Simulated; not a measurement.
# Zr5TiC6: properties of a relaxed candidate, part 3 of 3

The task, for Zr5TiC6: see whether it has a gap, which orbitals make up the states near it and how charge is shared, tighten the relaxation and compute its phonons.

DFT PBE, scalar-relativistic, plane waves, PAW. Earlier steps stand in the parts before.

**5. Variant: ecutwfc 33.1 Ry, xc_grid 2, mp_grid.grid [6, 6, 2]**

input.yaml reads:

```yaml
crystal:
  lattice:
    - [3.2979960597, 0.0, 0.0]
    - [0.0, 3.2979960597, 0.0]
    - [0.0, 0.0, 13.9378691564]
  atoms:
    - { symbol: Zr, position: [0.0, 0.0, 0.1697284262] }
    - { symbol: Zr, position: [0.5, 0.5, 0.3393581593] }
    - { symbol: Zr, position: [0.5, 0.5, 0.6606418407] }
    - { symbol: Zr, position: [0.0, 0.0, 0.8302715738] }
    - { symbol: Zr, position: [0.5, 0.5, 0.0] }
    - { symbol: Ti, position: [0.0, 0.0, 0.5] }
    - { symbol: C, position: [0.0, 0.0, 0.0] }
    - { symbol: C, position: [0.5, 0.5, 0.1692425744] }
    - { symbol: C, position: [0.0, 0.0, 0.3412527271] }
    - { symbol: C, position: [0.5, 0.5, 0.5] }
    - { symbol: C, position: [0.0, 0.0, 0.6587472729] }
    - { symbol: C, position: [0.5, 0.5, 0.8307574256] }
basis:
  ecutwfc: "33.1 Ry"
  xc_grid: 2
kpoints:
  mp_grid: { grid: [6, 6, 2] }
hamiltonian:
  xc: pbe
scf:
  occupations: { method: fermi_dirac, width: 0.15 }
output:
  forces: true
  eigenvalues: true
  stress: true
```

Command:

```sh
$ dft run input.yaml --threads 1 --pin off --max-ram 2560MiB --backend cpu --events-out ev --progress --plain --runs-dir out
```

Output, shortened:

```text
Warning: RAYON_NUM_THREADS=1 ignored (pool sized by the plan → 1); use --threads N
band count auto-derived: 62 (N_el = 96.0; filled up to band 48; 60 by the electrons, moments and atoms)
[...]
Pseudopotentials: kind: paw
Pseudopotential: Zr, paw, valence charge 12, recommended cutoff 420 eV (normal), Zr.paw
Pseudopotential: Ti, paw, valence charge 12, recommended cutoff 420 eV (normal), Ti.paw
[...]
  atom   5  Zr     0.00000000     0.00000000     0.00000000
  atom   6  Ti     0.00000000     0.00000000     0.00000000
  atom   7  C     -0.00000000     0.00000000     0.00000000
  atom   8  C      0.00000000     0.00000000    -0.01440622
[...]
--- Stress (GPa, compression-positive) ---
        0.017666       0.000000       0.000000
        0.000000       0.017666       0.000000
        0.000000       0.000000      -0.094421
  P = ⅓ Tr σ = -0.0197 GPa (-0.197 kbar)
--- Band table (eV; the first three rows and the last of 20) ---
[...]
```

It took 4.8 s on 1 thread of AMD EPYC 9R45 (Zen 5), shared host; peak memory 0.53 GiB.

```csv
run,ending,energy change,pressure (GPa),gap (eV),force (eV/Å),cycles,time
step 4,converged,0,0.0,0.00,0.00,38,92 s
variant,converged,-2.2 meV/atom,0.0,0.00,0.01,8,4.8 s
```

Changing the cutoff, numerical grids and k-point mesh moves the energy by -2.2 meV/atom. More than one kind of setting changed, and this run alone doesn't tell their shares apart.

**6. Phonon dispersion**

input.yaml reads:

```yaml
crystal:
  lattice:
    - [3.2979960597, 0.0, 0.0]
    - [0.0, 3.2979960597, 0.0]
    - [0.0, 0.0, 13.9378691564]
  atoms:
    - { symbol: Zr, position: [0.0, 0.0, 0.1697284262] }
    - { symbol: Zr, position: [0.5, 0.5, 0.3393581593] }
    - { symbol: Zr, position: [0.5, 0.5, 0.6606418407] }
    - { symbol: Zr, position: [0.0, 0.0, 0.8302715738] }
    - { symbol: Zr, position: [0.5, 0.5, 0.0] }
    - { symbol: Ti, position: [0.0, 0.0, 0.5] }
    - { symbol: C, position: [0.0, 0.0, 0.0] }
    - { symbol: C, position: [0.5, 0.5, 0.1692425744] }
    - { symbol: C, position: [0.0, 0.0, 0.3412527271] }
    - { symbol: C, position: [0.5, 0.5, 0.5] }
    - { symbol: C, position: [0.0, 0.0, 0.6587472729] }
    - { symbol: C, position: [0.5, 0.5, 0.8307574256] }
basis:
  ecutwfc: 420
kpoints:
  mp_grid: { grid: [12, 12, 4] }
hamiltonian:
  xc: pbe
scf:
  occupations: { method: fermi_dirac, width: 0.15 }
output:
  eigenvalues: true
phonons:
  method: dfpt
  qmesh: [2, 2, 1]
  temperatures: { t_max: 1000, t_step: 100 }
  qpath:
    path:
      - [[0.0, 0.0, 0.0], [0.0, 0.5, 0.0], [0.5, 0.5, 0.0], [0.0, 0.0, 0.0], [0.0, 0.0, 0.5], [0.0, 0.5, 0.5], [0.5, 0.5, 0.5], [0.0, 0.0, 0.5]]
      - [[0.0, 0.5, 0.0], [0.0, 0.5, 0.5]]
      - [[0.5, 0.5, 0.0], [0.5, 0.5, 0.5]]
    npoints: 8
```

Command:

```sh
$ dft run input.yaml --threads 1 --pin off --max-ram 2560MiB --backend cpu --events-out ev --progress --plain --runs-dir out
```

Output:

```text
Warning: RAYON_NUM_THREADS=1 ignored (pool sized by the plan → 1); use --threads N
band count auto-derived: 62 (N_el = 96.0; filled up to band 48; 60 by the electrons, moments and atoms)
[... 10 set-up lines as earlier in the session ...]
Crystal: 12 atoms, lattice volume = 151.599 Å³
Basis set: ecut = 420 eV, 2975 PW (Γ), exchange–correlation on 48×48×192 points (8 copies of the dense FFT grid, shifted against one another)
Bands: 62, of which v1, the nominal top of the filled ones, is band 48 counted from 1 (47 counted from 0)
[... 1 set-up line as earlier in the session ...]
k-points: 84 of 576
[... 10 set-up lines as earlier in the session ...]
SCF iter   1: F=—  HF=-24934.352539 eV  |F-HF|=—  |Δ(HF+E_count)|=         —  Δρ=3.66e-3  dr2=8.43e-2  ethr=1.77e-3  ⟨swp⟩=4.1  Hψ=19029  notcnv=0
preconditioner: auto → Kerker (q_TF=auto, 2.528 Å⁻¹)  [metal: Δε(μ)=0.026 eV  Ē_g=15.542 eV  σ=0.150 eV  W_gap=0.04  n_scr=38 (ndim 8)  ℏωp=26.6 eV  f_vac=0.000  D(μ)=2.00/eV (n_scr^D=6)]
SCF iter   2: F=—  HF=-24934.347065 eV  |F-HF|=—  |Δ(HF+E_count)|=   5.47e-3  Δρ=1.99e-3  dr2=3.45e-2  ethr=8.78e-5  ⟨swp⟩=1.0  Hψ=6048  notcnv=0
SCF iter   3: F=—  HF=-24934.344447 eV  |F-HF|=—  |Δ(HF+E_count)|=   2.62e-3  Δρ=3.76e-4  dr2=2.35e-3  ethr=3.59e-5  ⟨swp⟩=1.1  Hψ=5221  notcnv=0
SCF iter   4: F=—  HF=-24934.344273 eV  |F-HF|=—  |Δ(HF+E_count)|=   1.74e-4  Δρ=1.69e-4  dr2=2.94e-4  ethr=2.45e-6  ⟨swp⟩=1.7  Hψ=5412  notcnv=0
SCF iter   5: F=—  HF=-24934.344250 eV  |F-HF|=—  |Δ(HF+E_count)|=   2.32e-5  Δρ=6.00e-5  dr2=5.20e-5  ethr=3.07e-7  ⟨swp⟩=1.9  Hψ=5602  notcnv=0
SCF iter   6: F=—  HF=-24934.344249 eV  |F-HF|=—  |Δ(HF+E_count)|=   1.35e-6  Δρ=2.00e-5  dr2=5.55e-6  ethr=5.42e-8  ⟨swp⟩=1.4  Hψ=5296  notcnv=0
SCF iter   7: F=—  HF=-24934.344250 eV  |F-HF|=—  |Δ(HF+E_count)|=   8.40e-7  Δρ=7.76e-6  dr2=3.23e-7  ethr=5.78e-9  ⟨swp⟩=1.7  Hψ=5525  notcnv=0
SCF iter   8: F=—  HF=-24934.344250 eV  |F-HF|=—  |Δ(HF+E_count)|=   4.22e-8  Δρ=1.63e-6  dr2=1.17e-8  ethr=3.37e-10  ⟨swp⟩=2.0  Hψ=7002  notcnv=0
SCF iter   9: F=—  HF=-24934.344250 eV  |F-HF|=—  |Δ(HF+E_count)|=   1.53e-9  Δρ=5.09e-7  dr2=9.13e-10  ethr=1.22e-11  ⟨swp⟩=2.2  Hψ=7356  notcnv=0
SCF iter  10: F=—  HF=-24934.344250 eV  |F-HF|=—  |Δ(HF+E_count)|=  3.27e-11  Δρ=1.00e-7  dr2=2.16e-11  ethr=1.00e-12  ⟨swp⟩=2.4  Hψ=7881  notcnv=0
SCF iter  11: F=-24934.344250 eV  HF=-24934.344250 eV  |F-HF|=0.00e0  |Δ(HF+E_count)|=  3.64e-12  Δρ=2.09e-8  dr2=1.02e-12  ethr=1.00e-12  ⟨swp⟩=6.1  Hψ=19636  notcnv=0
SCF 1 converged in 11 iterations: F = -24934.344250 eV  dr2 = 1.02e-12
phonons: the bands overlap, so this run is a metal and interpolates without the dipole-dipole term. If the crystal is really an insulator or semiconductor, its LO-TO splitting is missing
NSCF: frozen V_eff on 84 k-points
WARN: eigensolver did not converge (k=74): 1 band(s) unlocked after 20 sweeps at ethr=1.88e-12 eV (storage-precision floor; scheduled 1.00e-12 eV) (lowest unlocked band 61, counted from 0; max residual 1.14e-5 eV among the unlocked bands, 1.14e-5 eV over every band; other slots of this pass that fall short are told together in one closing line; warning suppressed until the next SCF loop or pass starts)
WARN: eigensolver did not converge in 3 slots of this pass, the one above among them; of largest residual over every band (k=74): 1 band(s) unlocked (lowest unlocked band 61, counted from 0; max residual 1.14e-5 eV among the unlocked bands, 1.14e-5 eV over every band); of lowest unlocked band (k=74): band 61
NSCF: frozen V_eff on 147 k-points
DFPT response loops at q = (0, 0, 0) (fractional): preconditioner auto → Kerker (q_TF=auto, 2.528 Å⁻¹) (partly filled bands, converged f_vac=0.000); β = 1.00, the filter's whole step (`scf.mixing.beta` (0.50) is not read by the response loops under this deck's `scf.mixing.preconditioner`; to damp them name `kerker` or `kerker_dos`, under which they read `scf.mixing.beta`, and type it under 1.00, their step now; both keys bind the ground state too); Broyden in place of MSR1
the response loops of the zone centre start from zero, take more passes and end by a threshold: the memory limit or budget leaves too little room for the subspace of the ground state's own states beside the solves, or none could be made (phonons.method)
NSCF: frozen V_eff on 294 k-points
NSCF: frozen V_eff on 294 k-points
DFPT response loops at q = (0, -0.5, 0) (fractional): mixed as the last ones told, above
phonons.qmesh, q = [0.0000, -0.5000, 0.0000]: its response loops start from zero, take more passes and end by a threshold: the memory limit or budget leaves too little room for the subspace of the ground state's own states beside the solves, or none could be made (phonons.method)
```

Wall time 47 min (1 thread of AMD EPYC 9R45 (Zen 5), shared host).

It was stopped at the time limit.

**7. Linear response at Γ**

Changes to input.yaml since step 6:

```diff
@@ -30,9 +30 @@
   method: dfpt
-  qmesh: [2, 2, 1]
-  temperatures: { t_max: 1000, t_step: 100 }
-  qpath:
-    path:
-      - [[0.0, 0.0, 0.0], [0.0, 0.5, 0.0], [0.5, 0.5, 0.0], [0.0, 0.0, 0.0], [0.0, 0.0, 0.5], [0.0, 0.5, 0.5], [0.5, 0.5, 0.5], [0.0, 0.0, 0.5]]
-      - [[0.0, 0.5, 0.0], [0.0, 0.5, 0.5]]
-      - [[0.5, 0.5, 0.0], [0.5, 0.5, 0.5]]
-    npoints: 8
```

Command:

```sh
$ dft run input.yaml --threads 1 --pin off --max-ram 2560MiB --backend cpu --events-out ev --progress --plain --runs-dir out
```

Output:

```text
Warning: RAYON_NUM_THREADS=1 ignored (pool sized by the plan → 1); use --threads N
band count auto-derived: 62 (N_el = 96.0; filled up to band 48; 60 by the electrons, moments and atoms)
zone centre: on kpoints.mp_grid the ground state, and the responses unless they are solved on pairs of k-points, stand on 147 of the mesh's 576 k-points, reduced under 4 symmetry operations, with k and −k counted as one. Each operation leaves every solved displacement unchanged or reverses it
[... 10 set-up lines as earlier in the session ...]
Crystal: 12 atoms, lattice volume = 151.599 Å³
Basis set: ecut = 420 eV, 2975 PW (Γ), exchange–correlation on 48×48×192 points (8 copies of the dense FFT grid, shifted against one another)
Bands: 62, of which v1, the nominal top of the filled ones, is band 48 counted from 1 (47 counted from 0)
[... 1 set-up line as earlier in the session ...]
k-points: 147 of 576 (irreducible under 4 space group operations, time reversal used)
[... 10 set-up lines as earlier in the session ...]
SCF iter   1: F=—  HF=-24934.352537 eV  |F-HF|=—  |Δ(HF+E_count)|=         —  Δρ=3.66e-3  dr2=8.43e-2  ethr=1.77e-3  ⟨swp⟩=4.1  Hψ=33382  notcnv=0
preconditioner: auto → Kerker (q_TF=auto, 2.528 Å⁻¹)  [metal: Δε(μ)=0.026 eV  Ē_g=15.542 eV  σ=0.150 eV  W_gap=0.04  n_scr=38 (ndim 8)  ℏωp=26.6 eV  f_vac=0.000  D(μ)=2.00/eV (n_scr^D=6)]
SCF iter   2: F=—  HF=-24934.347065 eV  |F-HF|=—  |Δ(HF+E_count)|=   5.47e-3  Δρ=1.99e-3  dr2=3.45e-2  ethr=8.78e-5  ⟨swp⟩=1.0  Hψ=10584  notcnv=0
SCF iter   3: F=—  HF=-24934.344447 eV  |F-HF|=—  |Δ(HF+E_count)|=   2.62e-3  Δρ=3.74e-4  dr2=2.35e-3  ethr=3.59e-5  ⟨swp⟩=1.1  Hψ=9121  notcnv=0
SCF iter   4: F=—  HF=-24934.344275 eV  |F-HF|=—  |Δ(HF+E_count)|=   1.72e-4  Δρ=1.70e-4  dr2=2.93e-4  ethr=2.45e-6  ⟨swp⟩=1.7  Hψ=9427  notcnv=0
SCF iter   5: F=—  HF=-24934.344252 eV  |F-HF|=—  |Δ(HF+E_count)|=   2.33e-5  Δρ=5.98e-5  dr2=5.19e-5  ethr=3.05e-7  ⟨swp⟩=2.0  Hψ=9886  notcnv=0
SCF iter   6: F=—  HF=-24934.344251 eV  |F-HF|=—  |Δ(HF+E_count)|=   7.04e-7  Δρ=1.99e-5  dr2=5.53e-6  ethr=5.41e-8  ⟨swp⟩=1.5  Hψ=9301  notcnv=0
SCF iter   7: F=—  HF=-24934.344250 eV  |F-HF|=—  |Δ(HF+E_count)|=   1.28e-6  Δρ=7.64e-6  dr2=3.21e-7  ethr=5.76e-9  ⟨swp⟩=1.6  Hψ=9590  notcnv=0
SCF iter   8: F=—  HF=-24934.344250 eV  |F-HF|=—  |Δ(HF+E_count)|=   4.14e-8  Δρ=1.63e-6  dr2=1.18e-8  ethr=3.34e-10  ⟨swp⟩=2.0  Hψ=12143  notcnv=0
SCF iter   9: F=—  HF=-24934.344250 eV  |F-HF|=—  |Δ(HF+E_count)|=   1.54e-9  Δρ=5.05e-7  dr2=8.91e-10  ethr=1.23e-11  ⟨swp⟩=2.2  Hψ=12747  notcnv=0
SCF iter  10: F=—  HF=-24934.344250 eV  |F-HF|=—  |Δ(HF+E_count)|=  3.64e-11  Δρ=9.86e-8  dr2=2.15e-11  ethr=1.00e-12  ⟨swp⟩=2.3  Hψ=14007  notcnv=0
SCF iter  11: F=-24934.344250 eV  HF=-24934.344250 eV  |F-HF|=1.46e-11  |Δ(HF+E_count)|=  7.28e-12  Δρ=2.09e-8  dr2=1.05e-12  ethr=1.00e-12  ⟨swp⟩=6.1  Hψ=34266  notcnv=0
the search or the solves at the SCF's close seem to have found levels that the self-consistency loop had missed (the run counts 1). By its estimate they hold under 1e-12 electrons; where the run keeps them, the occupations were computed again with them
SCF 1 converged in 11 iterations: F = -24934.344250 eV  dr2 = 1.05e-12
DFPT response loops at Γ: preconditioner auto → Kerker (q_TF=auto, 2.528 Å⁻¹) (partly filled bands, converged f_vac=0.000); β = 1.00, the filter's whole step (`scf.mixing.beta` (0.50) is not read by the response loops under this deck's `scf.mixing.preconditioner`; to damp them name `kerker` or `kerker_dos`, under which they read `scf.mixing.beta`, and type it under 1.00, their step now; both keys bind the ground state too); Broyden in place of MSR1
the response loops of the zone centre start from zero, take more passes and end by a threshold: the memory limit or budget leaves too little room for the subspace of the ground state's own states beside the solves, or none could be made (phonons.method)
```

Run time: 16 min. Hardware: 1 thread of AMD EPYC 9R45 (Zen 5), shared host.

It was stopped at the time limit.

**8. Summary of results**

The summary covers parts 1 to 3.

| quantity | value |
| --- | --- |
| gap | none (metal) |
| states at the Fermi level | 1.31 per eV per cell |

What this shows: Bands cross the Fermi level: a metal at this level of theory. Of the projected weight within 0.25 eV of the Fermi level, the largest part is C 2p (62 %) and Zr 4d (27 %).
